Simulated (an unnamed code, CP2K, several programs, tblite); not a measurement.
Energy against volume for CuTlO2, ordered on the zincblende lattice (P-4m2) with 4 atoms a cell, at fixed shape and fractional coordinates, computed by several methods (PBE and r2SCAN, where shown, with plane waves in the unnamed code); the cell shown is that of r2SCAN. With free coordinates or axes held, a curve is too stiff, and on another method's shape its minimum isn't the method's own volume. It is tetragonal, P-4m2 (No. 115); a = 3.675 Å, c = 4.238 Å in the conventional setting, 14.31 Å³ an atom. Cu is surrounded by 4 O at 2.01 Å; O is surrounded by 2 Cu at 2.01 Å and 2 Tl at 2.26 Å; Tl is surrounded by 4 O at 2.26 Å. All values are calculated for a non-magnetic cell, which may be hypothetical. Energies count from each curve's lowest point; fits are third-order Birch-Murnaghan.

```
Cu O Tl
1.0
     3.67502    0.00000    0.00000
     0.00000    3.67502    0.00000
     0.00000    0.00000    4.23809
Cu O Tl
1 2 1
Cartesian
  0.0000 0.0000 0.0000
  0.0000 1.8375 0.8109
  1.8375 0.0000 3.4272
  1.8375 1.8375 2.1190
```

Task: r2SCAN, on the shape of its own relaxed cell, gives

| V (Å³/atom) | E (meV/atom) |
| --- | --- |
| 13.451 | 20.68 |
| 13.880 | 4.86 |
| 14.310 | 0.00 |
| 14.739 | 4.34 |
| 15.168 | 16.40 |

What equilibrium volume and bulk modulus follow?

Result: V₀ = 14.31 Å³ an atom and B₀ = 114 GPa.

light PBE (260 eV and a coarse mesh), on the shape of the cell shown:

| V (Å³/atom) | E (meV/atom) |
| --- | --- |
| 13.165 | 40.16 |
| 13.737 | 111.67 |
| 14.310 | 0.00 |
| 14.882 | 23.37 |
| 15.454 | 37.26 |
| 16.027 | 72.65 |

The points scatter about the fit by more than 0.3 meV an atom, since at so low a cutoff the number of plane waves jumps with the volume, so no fit is quoted.

PBE/DZVP (CP2K), on the shape of the cell shown:
```csv
V (Å³/atom),E (meV/atom)
12.592,199.73
13.451,80.95
14.310,19.77
15.168,0.00
16.027,9.93
```
V₀ = 15.27 Å³ an atom and B₀ = 94 GPa.

PBE, on the shape of its own relaxed cell:
```
V (Å³/atom)  E (meV/atom)
     14.209         18.13
     14.662          4.20
     15.116          0.00
     15.569          3.77
     16.023         14.28
```
V₀ = 15.11 Å³ an atom and B₀ = 95 GPa.

Task: GFN1-xTB (tblite), on the shape of the cell shown, as a cluster of 72 atoms at the zone centre, gives

| V (Å³/atom) | E (meV/atom) |
| --- | --- |
| 12.592 | 207.21 |
| 13.451 | 103.41 |
| 14.310 | 40.43 |
| 15.168 | 8.27 |
| 16.027 | 0.00 |

What equilibrium volume and bulk modulus follow?

Result: V₀ = 15.95 Å³ an atom and B₀ = 65 GPa. The lowest point lies at an end of the range, so the fit is barely bracketed.

Wall-clock times, where recorded: PBE single point in the unnamed code (11 runs, 4 atoms), 0.63 to 2.4 s each on 2 threads; r2SCAN single point in the unnamed code (5 runs, 4 atoms), 5 to 5.4 s each on 2 threads. They ran on AMD EPYC 7B13 (Zen 3). The times give a sense of scale. The hosts were shared with other jobs. The unnamed code was a development build.
